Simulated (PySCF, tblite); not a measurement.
# C15H36Ge15: electronic excitations, NMR shifts, part 2 of 2

tblite 0.8.0 and PySCF 2.14.0. Atoms count from 0.

## (4) NMR shifts: GIAO KT3/pcSseg-1

What the job is given:

```
{"job": {"kind": "nmr", "xc": "KT3", "basis": "pcSseg-1", "pop": false}, "charge": 0, "multiplicity": 1}
C      0.000085    -0.170598    -1.693675
C      1.634911    -2.947674    -1.730193
C     -3.243763    -0.173138    -1.680561
C     -1.633868    -2.947788    -1.730310
C      1.616421     0.769601     0.944615
Ge     1.621947     0.774992    -1.043851
C     -1.616333     0.769411     0.944391
Ge    -1.621460     0.774909    -1.044437
Ge    -0.000170    -0.167666     1.584480
C      0.000494    -2.031865     0.935796
Ge     0.000393    -2.049623    -1.055909
Ge     1.586324    -2.916372     1.664536
C     -4.835603     0.738374     0.974098
Ge    -4.844867     0.736145    -0.998552
Ge    -3.207053    -0.163366     1.631156
C     -3.191016    -2.024981     0.971475
Ge    -3.223165    -2.029465    -1.012832
Ge    -1.585411    -2.916253     1.664475
C      1.586699     2.639289    -1.718576
C     -1.585573     2.639240    -1.719305
C      0.000321     3.533583     0.972921
Ge     0.000428     3.568594    -1.013197
Ge     1.582511     2.594313     1.661591
Ge    -1.582314     2.594503     1.660922
C      3.244306    -0.173237    -1.680144
C      4.835601     0.738406     0.974370
Ge     4.845423     0.736058    -0.998222
Ge     3.207061    -0.163248     1.631560
C      3.191561    -2.024647     0.971786
Ge     3.223895    -2.029265    -1.012460
H      0.000609    -0.166095    -2.784021
H      1.642925    -2.917534    -2.817876
H      1.633654    -3.990256    -1.419127
H     -3.248660    -0.177431    -2.770089
H     -1.642158    -2.917834    -2.818013
H     -1.633052    -3.990392    -1.419355
H     -0.000384    -0.172868     3.117339
H      1.555935    -2.843774     3.175330
H      1.568437    -4.389921     1.303111
H     -5.710465     0.209020     1.345688
H     -4.877481     1.756423     1.354666
H     -6.073034     0.025189    -1.519184
H     -4.912889     2.149719    -1.536996
H     -3.149495    -0.155182     3.159263
H     -4.075321    -2.537033     1.348368
H     -4.496001    -2.736082    -1.481520
H     -1.554982    -2.843626     3.175038
H     -1.567544    -4.389911     1.302811
H      1.552828     2.627764    -2.806602
H      2.494608     3.156698    -1.414145
H     -1.550876     2.627847    -2.807313
H     -2.493803     3.156579    -1.415774
H     -0.000058     4.553894     1.353008
H      0.000291     5.022944    -1.482239
H      1.555277     2.534983     3.174300
H      2.848005     3.344570     1.282204
H     -2.848024     3.344295     1.280257
H     -1.555719     2.535815     3.173432
H      3.248677    -0.177486    -2.769651
H      5.710420     0.209067     1.346204
H      4.876918     1.756449     1.355150
H      6.073577     0.025215    -1.518602
H      4.913535     2.149894    -1.536495
H      3.150091    -0.155494     3.159590
H      4.075670    -2.536910     1.348852
H      4.496976    -2.735817    -1.481132
```

With the program's defaults for keys left out, this is: GIAO KT3/pcSseg-1 NMR shielding, non-relativistic, gas phase.

The program printed:

```text
start: PBE on a coarse grid of 247328 points
cycle   1  E = -31738.1767257587  dE = -5.298e+00  |g| = 4.355e+00  |ddm| = 1.007e+01
cycle   2  E = -31735.3022795150  dE =  2.874e+00  |g| = 5.859e+00  |ddm| = 7.075e+00
cycle   3  E = -31739.5015899887  dE = -4.199e+00  |g| = 1.046e+00  |ddm| = 5.740e+00
cycle   4  E = -31739.7557297336  dE = -2.541e-01  |g| = 4.948e-01  |ddm| = 2.064e+00
cycle   5  E = -31739.8065376444  dE = -5.081e-02  |g| = 1.873e-01  |ddm| = 9.250e-01
cycle   6  E = -31739.8154717652  dE = -8.934e-03  |g| = 5.168e-02  |ddm| = 3.256e-01
cycle   7  E = -31739.8161160371  dE = -6.443e-04  |g| = 1.928e-02  |ddm| = 9.581e-02
cycle   8  E = -31739.8161890667  dE = -7.303e-05  |g| = 6.440e-03  |ddm| = 3.263e-02
final grid: 485697 points
cycle   9  E = -31874.9553902412  dE = -1.682e-02  |g| = 1.838e+00  |ddm| = 1.877e+00
cycle  10  E = -31874.7888211762  dE =  1.666e-01  |g| = 2.329e+00  |ddm| = 2.382e+00
cycle  11  E = -31875.1574344648  dE = -3.686e-01  |g| = 1.635e-01  |ddm| = 1.445e+00
cycle  12  E = -31875.1627344969  dE = -5.300e-03  |g| = 7.716e-02  |ddm| = 3.682e-01
cycle  13  E = -31875.1641760719  dE = -1.442e-03  |g| = 2.939e-02  |ddm| = 1.591e-01
cycle  14  E = -31875.1644128198  dE = -2.367e-04  |g| = 4.209e-03  |ddm| = 4.137e-02
cycle  15  E = -31875.1644165473  dE = -3.728e-06  |g| = 1.941e-03  |ddm| = 9.701e-03
cycle  16  E = -31875.1644157033  dE =  8.440e-07  |g| = 6.398e-04  |ddm| = 3.761e-03
cycle  17  E = -31875.1644207674  dE = -5.064e-06  |g| = 2.283e-04  |ddm| = 1.210e-03
cycle  18  E = -31875.1644216846  dE = -9.172e-07  |g| = 5.845e-05  |ddm| = 3.592e-04
converged SCF energy = -31875.1644216846

GIAO shielding tensors (ppm)
atom      isotropic    diamagn.    paramagn.     s11        s22        s33       span
  0 C      172.122     259.812     -87.691    165.808    172.751    177.806     11.998
  1 C      177.735     258.899     -81.164    173.542    178.635    181.028      7.485
  2 C      182.987     258.815     -75.828    176.859    183.109    188.992     12.132
  3 C      177.750     258.894     -81.144    173.548    178.639    181.065      7.516
  4 C      179.428     264.221     -84.792    176.142    178.763    183.381      7.239
  5 Ge    1305.494    2758.613   -1453.119   1264.225   1323.223   1329.034     64.809
  6 C      179.422     264.222     -84.800    176.149    178.735    183.382      7.232
  7 Ge    1305.594    2758.602   -1453.008   1264.171   1323.439   1329.172     65.001
  8 Ge    1358.578    2757.512   -1398.934   1267.710   1388.266   1419.759    152.049
  9 C      183.594     263.699     -80.105    178.433    186.037    186.311      7.878
 10 Ge    1307.052    2758.840   -1451.788   1275.239   1319.327   1326.591     51.353
 11 Ge    1447.975    2758.812   -1310.836   1366.416   1418.085   1559.425    193.008
 12 C      188.204     257.889     -69.685    182.543    188.171    193.898     11.355
 13 Ge    1462.934    2757.076   -1294.142   1375.148   1448.592   1565.062    189.913
 14 Ge    1377.099    2759.727   -1382.628   1285.054   1420.354   1425.890    140.836
 15 C      185.398     264.148     -78.749    177.947    180.432    197.817     19.870
 16 Ge    1364.693    2757.434   -1392.741   1299.456   1370.145   1424.478    125.022
 17 Ge    1447.976    2758.804   -1310.828   1366.393   1418.148   1559.387    192.994
 18 C      180.981     259.845     -78.863    176.723    181.586    184.636      7.913
 19 C      180.983     259.838     -78.855    176.730    181.593    184.626      7.897
 20 C      189.344     263.378     -74.035    177.712    183.292    207.027     29.315
 21 Ge    1367.535    2758.906   -1391.371   1296.792   1391.667   1414.147    117.355
 22 Ge    1448.590    2759.814   -1311.224   1383.627   1413.735   1548.409    164.782
 23 Ge    1448.545    2759.821   -1311.276   1383.509   1413.789   1548.337    164.829
 24 C      182.989     258.819     -75.831    176.863    183.096    189.008     12.144
 25 C      188.197     257.893     -69.696    182.527    188.170    193.894     11.367
 26 Ge    1462.925    2757.080   -1294.156   1375.212   1448.559   1565.002    189.790
 27 Ge    1377.101    2759.717   -1382.616   1285.093   1420.374   1425.835    140.742
 28 C      185.416     264.167     -78.751    177.964    180.444    197.839     19.875
 29 Ge    1364.730    2757.444   -1392.714   1299.574   1370.123   1424.493    124.919
 30 H       32.062      37.967      -5.905     28.639     29.452     38.096      9.457
 31 H       31.677      33.225      -1.548     26.100     28.739     40.191     14.091
 32 H       31.113      32.518      -1.406     26.170     27.455     39.713     13.542
 33 H       32.251      34.526      -2.275     27.013     29.039     40.700     13.687
 34 H       31.677      33.225      -1.548     26.102     28.739     40.192     14.090
 35 H       31.112      32.520      -1.408     26.170     27.453     39.713     13.542
 36 H       27.202      35.891      -8.689     22.180     22.717     36.709     14.530
 37 H       27.714      31.830      -4.116     21.485     22.473     39.184     17.699
 38 H       27.292      32.134      -4.842     20.439     21.562     39.874     19.436
 39 H       31.592      28.886       2.706     24.972     27.315     42.489     17.517
 40 H       31.048      32.107      -1.059     24.634     28.991     39.520     14.887
 41 H       27.617      28.999      -1.382     20.062     21.254     41.537     21.475
 42 H       27.265      28.969      -1.705     19.193     23.928     38.673     19.480
 43 H       27.092      32.411      -5.319     20.650     22.238     38.388     17.739
 44 H       31.674      34.241      -2.567     24.761     26.913     43.349     18.588
 45 H       26.502      31.157      -4.655     18.298     20.432     40.775     22.478
 46 H       27.716      31.832      -4.115     21.485     22.475     39.188     17.703
 47 H       27.290      32.133      -4.844     20.437     21.562     39.870     19.434
 48 H       31.853      34.081      -2.228     26.305     28.877     40.377     14.072
 49 H       30.618      34.258      -3.640     24.114     29.071     38.668     14.553
 50 H       31.854      34.081      -2.227     26.307     28.876     40.378     14.070
 51 H       30.618      34.257      -3.640     24.112     29.071     38.670     14.558
 52 H       31.659      33.308      -1.649     25.241     25.482     44.254     19.013
 53 H       26.430      29.852      -3.423     18.759     19.232     41.297     22.538
 54 H       27.652      32.331      -4.679     21.606     22.184     39.166     17.560
 55 H       27.109      33.563      -6.453     19.343     23.301     38.684     19.341
 56 H       27.107      33.563      -6.456     19.344     23.304     38.674     19.330
 57 H       27.654      32.338      -4.683     21.604     22.186     39.172     17.568
 58 H       32.252      34.530      -2.279     27.015     29.040     40.699     13.683
 59 H       31.592      28.887       2.705     24.971     27.317     42.487     17.516
 60 H       31.048      32.106      -1.058     24.631     28.995     39.517     14.887
 61 H       27.619      29.002      -1.383     20.062     21.254     41.541     21.478
 62 H       27.263      28.965      -1.702     19.192     23.928     38.668     19.475
 63 H       27.093      32.413      -5.320     20.651     22.236     38.393     17.743
 64 H       31.675      34.236      -2.561     24.759     26.916     43.350     18.591
 65 H       26.500      31.154      -4.654     18.296     20.431     40.773     22.477
```

Wall time 3.3 min (4 threads of Arm Neoverse N1, shared host); peak memory 3.1 GiB.

Shifts follow as δ = σ(reference) − σ, with reference shieldings (ppm) from runs at the same level and on the same kind of geometry: ¹H TMS 31.76, ¹³C TMS 184.7. The references are single molecules in the gas phase. Atoms listed in one row are averaged.

| atoms | environment | σ (ppm) | δ (ppm) |
| --- | --- | --- | --- |
| C0 | carbon bonded to 3 Ge, H | 172.1 | 12.6 |
| C1, C3 | carbon bonded to 2 Ge, 2 H | 177.7 | 7.0 |
| C4, C6 | carbon bonded to 4 Ge | 179.4 | 5.3 |
| C18, C19 | carbon bonded to 2 Ge, 2 H | 181.0 | 3.7 |
| C2, C24 | carbon bonded to 3 Ge, H | 183.0 | 1.7 |
| C9 | carbon bonded to 4 Ge | 183.6 | 1.1 |
| C15, C28 | carbon bonded to 3 Ge, H | 185.4 | -0.7 |
| C12, C25 | carbon bonded to 2 Ge, 2 H | 188.2 | -3.5 |
| C20 | carbon bonded to 3 Ge, H | 189.3 | -4.6 |
| H53 | hydrogen on a germanium bonded to 3 C | 26.43 | 5.33 |
| H45, H65 | hydrogen on a germanium bonded to 3 C | 26.50 | 5.26 |
| H43, H63 | hydrogen on a germanium bonded to 3 C | 27.09 | 4.67 |
| H55, H56 | hydrogen on a germanium bonded to 2 C | 27.11 | 4.65 |
| H36 | hydrogen on a germanium bonded to 3 C | 27.20 | 4.56 |
| H42, H62 | hydrogen on a germanium bonded to 2 C | 27.26 | 4.50 |
| H38, H47 | hydrogen on a germanium bonded to 2 C | 27.29 | 4.47 |
| H41, H61 | hydrogen on a germanium bonded to 2 C | 27.62 | 4.14 |
| H54, H57 | hydrogen on a germanium bonded to 2 C | 27.65 | 4.11 |
| H37, H46 | hydrogen on a germanium bonded to 2 C | 27.72 | 4.04 |
| H49, H51 | hydrogen on a carbon bonded to 2 Ge | 30.62 | 1.14 |
| H40, H60 | hydrogen on a carbon bonded to 2 Ge | 31.05 | 0.71 |
| H32, H35 | hydrogen on a carbon bonded to 2 Ge | 31.11 | 0.65 |
| H39, H59 | hydrogen on a carbon bonded to 2 Ge | 31.59 | 0.17 |
| H52 | hydrogen on a carbon bonded to 3 Ge | 31.66 | 0.10 |
| H44, H64 | hydrogen on a carbon bonded to 3 Ge | 31.67 | 0.09 |
| H31, H34 | hydrogen on a carbon bonded to 2 Ge | 31.68 | 0.08 |
| H48, H50 | hydrogen on a carbon bonded to 2 Ge | 31.85 | -0.09 |
| H30 | hydrogen on a carbon bonded to 3 Ge | 32.06 | -0.30 |
| H33, H58 | hydrogen on a carbon bonded to 3 Ge | 32.25 | -0.49 |
| Ge5, Ge7 | germanium bonded to 4 C | 1306 | – |
| Ge10 | germanium bonded to 4 C | 1307 | – |
| Ge8 | germanium bonded to 3 C, H | 1359 | – |
| Ge16, Ge29 | germanium bonded to 3 C, H | 1365 | – |
| Ge21 | germanium bonded to 3 C, H | 1368 | – |
| Ge14, Ge27 | germanium bonded to 3 C, H | 1377 | – |
| Ge11, Ge17 | germanium bonded to 2 C, 2 H | 1448 | – |
| Ge22, Ge23 | germanium bonded to 2 C, 2 H | 1449 | – |
| Ge13, Ge26 | germanium bonded to 2 C, 2 H | 1463 | – |

Ring of atoms C0, C1, Ge5, Ge10, C24, Ge29: NICS(0) -1.3, NICS(1) -1.1, NICS(1)zz 6.1 ppm (means of both faces).

Ring of atoms C0, C4, Ge5, C6, Ge7, Ge8: NICS(0) -1.9, NICS(1) -1.7, NICS(1)zz -2.0 ppm (means of both faces).

Ring of atoms C0, C4, Ge5, Ge8, C9, Ge10: NICS(0) -1.7, NICS(1) -1.5, NICS(1)zz -3.2 ppm (means of both faces).

## (5) Summary of results

What follows sums up all 2 parts.

| quantity | value |
| --- | --- |
| lowest singlet (PBE/def2-SVP) | 5.08 eV (244 nm), f = 0.000 |
| brightest single state of those computed | state 3, 5.15 eV, f = 0.003 |
| lowest triplet | 5.04 eV |
| ¹³C shifts against TMS (KT3/pcSseg-1, means over atoms taken as alike) | 12.6, 7.0, 5.3, 3.7, 1.7, 1.1, -0.7, -3.5, -4.6 ppm |
| ¹H shifts against TMS (KT3/pcSseg-1, means over atoms taken as alike) | 5.33, 5.26, 4.67, 4.65, 4.56, 4.50, 4.47, 4.14, 4.11, 4.04, 1.14, 0.71, 0.65, 0.17 ppm and more |
| shieldings of Ge (KT3/pcSseg-1, a mean where the table joins atoms) | Ge5 1305.5, Ge10 1307.1, Ge8 1358.6, Ge16 1364.7, Ge21 1367.5, Ge14 1377.1, Ge11 1448.0, Ge22 1448.6 ppm and more |

In words: The lowest singlet, at 5.08 eV, is HOMO→LUMO 1.00 and is dark; of the 6 states computed, the strongest absorption comes from states 3 to 4 together at 5.15 eV. The lowest triplet lies 0.04 eV below the lowest singlet (triplets in Tamm-Dancoff, singlets in full TDDFT).
